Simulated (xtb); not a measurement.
# doublet C2H4BNO+ at GFN1-xTB (ALPB toluene)

We compute a geometry optimisation of doublet C2H4BNO+. 

The results are computed with xtb 6.7.1.

5 further runs of the same task are left out: 5 set aside as unsound or not needed.

## 1. The structure to begin with

C2H4BNO+: 9 atoms, total charge +1, spin state doublet. As SMILES of the parent species, `BCOC#N`. The shape was relaxed beforehand at GFN2-xTB. This is one conformer, not always the lowest. The run starts from this shape.

Bond lengths: B1–C2 1.568 Å, C2–O3 1.444 Å, O3–C4 1.270 Å, C4–N5 1.145 Å, B1–H6 1.165 Å, B1–H7 1.164 Å, C2–H8 1.099 Å, C2–H9 1.099 Å. Some angles: B1–C2–O3 113.0°, C2–O3–C4 117.0°, O3–C4–N5 178.4°, B1–C2–H8 110.5°, B1–C2–H9 110.4°, O3–C2–H8 108.6°, O3–C2–H9 108.6°, C2–B1–H6 117.1°, C2–B1–H7 120.8°, H8–C2–H9 105.4°.

## 2. A structure relaxation at GFN1-xTB (ALPB toluene)

Contents of geo.gen:

```
9 C
 B C O N H
   1  1      0.43187200      1.02965500      1.19825300
   2  2     -0.24099700      0.24019900      0.02192300
   3  3      0.51279500     -0.92396800     -0.38140200
   4  2      0.04458900     -1.60986500     -1.34224400
   5  4     -0.35211900     -2.24870200     -2.20543900
   6  5     -0.11898500      1.98198300      1.58248600
   7  5      1.43885800      0.66967100      1.65800100
   8  5     -1.25462300     -0.07894400      0.30351600
   9  5     -0.37289000      0.89367100     -0.85219500
```

Started as:

```bash
xtb geo.gen --alpb toluene -c 1 -u 1 --opt --gfn1 --molden > out.txt
```

What it wrote:

```text
* xtb version 6.7.1
[...]
[WARNING] Please study the warnings concerning your input carefully
-1- prog_main_parseArguments: The use of '--gfn1' is discouraged, please use '--gfn 1' next time
########################################################################
[...]
      * Solvation model:               ALPB
        Solvent                        toluene
[...]
        Solvent mass                       9.2140E+01 g/mol
[...]
          :  # basis functions                  28          :
[...]
          :  # electrons                        25          :
[...]
          :  Hamiltonian                  GFN1-xTB          :
[...]
          :  net charge                          1          :
          :  unpaired electrons                  1          :
[...]
   *** convergence criteria satisfied after 19 iterations ***
[...]
   *** GEOMETRY OPTIMIZATION CONVERGED AFTER 35 ITERATIONS ***
[...]
   *** convergence criteria satisfied after 3 iterations ***
[...]
         ::                     SUMMARY                     ::
         :::::::::::::::::::::::::::::::::::::::::::::::::::::
         :: total energy             -15.087693801564 Eh    ::
         :: total w/o Gsasa/hb       -15.082704508363 Eh    ::
         :: gradient norm              0.000468216227 Eh/a0 ::
         :: HOMO-LUMO gap              4.055030093161 eV    ::
         ::.................................................::
         :: SCC energy               -15.280569189278 Eh    ::
         :: -> electrostatic           0.161699503484 Eh    ::
         :: -> Gsolv                  -0.063340803095 Eh    ::
         ::    -> Gelec               -0.058351509894 Eh    ::
         ::    -> Gsasa               -0.008544273295 Eh    ::
         ::    -> Ghb                  0.000000000000 Eh    ::
         ::    -> Gshift               0.003554980094 Eh    ::
         :: repulsion energy           0.195281151555 Eh    ::
         :: dispersion energy         -0.002405763841 Eh    ::
         :: halogen bond corr.         0.000000000000 Eh    ::
[...]
        13        1.0000           -0.5788655             -15.7517 (HOMO)
        14                         -0.4298459             -11.6967 (LUMO)
[...]
     #   Z sym  total        # sym  WBO       # sym  WBO       # sym  WBO
 ---------------------------------------------------------------------------
     1   5 B    2.883 --     6 H    0.932     7 H    0.931     2 C    0.782
     2   6 C    3.782 --     3 O    0.989     9 H    0.914     8 H    0.901
                             1 B    0.782     5 N    0.134
     3   8 O    2.444 --     4 C    1.223     2 C    0.989     5 N    0.136
     4   6 C    3.886 --     5 N    2.557     3 O    1.223
     5   7 N    2.938 --     4 C    2.557     3 O    0.136     2 C    0.134
     6   1 H    0.984 --     1 B    0.932
     7   1 H    0.997 --     1 B    0.931
     8   1 H    0.983 --     2 C    0.901
     9   1 H    0.981 --     2 C    0.914
 ---------------------------------------------------------------------------
[...]
          | TOTAL ENERGY              -15.087693801564 Eh   |
          | GRADIENT NORM               0.000468216227 Eh/α |
          | HOMO-LUMO GAP               4.055030093161 eV   |
           -------------------------------------------------
[...]
```

Standard error:

```text
normal termination of xtb
```

Wall time 0.62 s (1 thread of Intel Xeon Platinum 8488C (Sapphire Rapids), shared host).

Steps, from the record of the run:

```csv
step,energy from the first frame kept (eV)
0,0.0000
2,-0.0978
4,-0.1104
6,-0.1045
8,-0.1600
10,-0.2025
12,-0.2405
14,-0.2902
16,-0.3459
18,-0.3827
20,-0.3903
22,-0.4142
24,-0.4255
26,-0.4360
28,-0.4388
30,-0.4393
32,-0.4396
34,-0.4398
```

After the run. Bond lengths: B1–C2 1.621 Å, C2–O3 1.381 Å, O3–C4 1.265 Å, C4–N5 1.157 Å, B1–H6 1.175 Å, B1–H7 1.176 Å, C2–H8 1.097 Å, C2–H9 1.097 Å. Some angles: B1–C2–O3 113.9°, C2–O3–C4 127.0°, O3–C4–N5 176.9°, B1–C2–H8 104.3°, B1–C2–H9 105.5°, O3–C2–H8 107.5°, O3–C2–H9 112.7°, C2–B1–H6 113.0°, C2–B1–H7 115.7°, H8–C2–H9 112.8°.

## 3. Outcome

At GFN1-xTB (ALPB toluene):

| quantity | value |
| --- | --- |
| total energy at the end | -15.08769 Eh |
| HOMO energy (partly filled) | -15.75 eV |
| LUMO energy | -11.70 eV |
| dispersion energy | -6.32 kJ/mol |
| solvent term in the energy | -166.3 kJ/mol |

What this shows: At the final geometry: Bond lengths: B1–C2 1.621 Å, C2–O3 1.381 Å, O3–C4 1.265 Å, C4–N5 1.157 Å, B1–H6 1.175 Å, B1–H7 1.176 Å, C2–H8 1.097 Å, C2–H9 1.097 Å. Some angles: B1–C2–O3 113.9°, C2–O3–C4 127.0°, O3–C4–N5 176.9°, B1–C2–H8 104.3°, B1–C2–H9 105.5°, O3–C2–H8 107.5°, O3–C2–H9 112.7°, C2–B1–H6 113.0°, C2–B1–H7 115.7°, H8–C2–H9 112.8°. The optimisation took 35 steps and changed the energy by -0.440 eV.
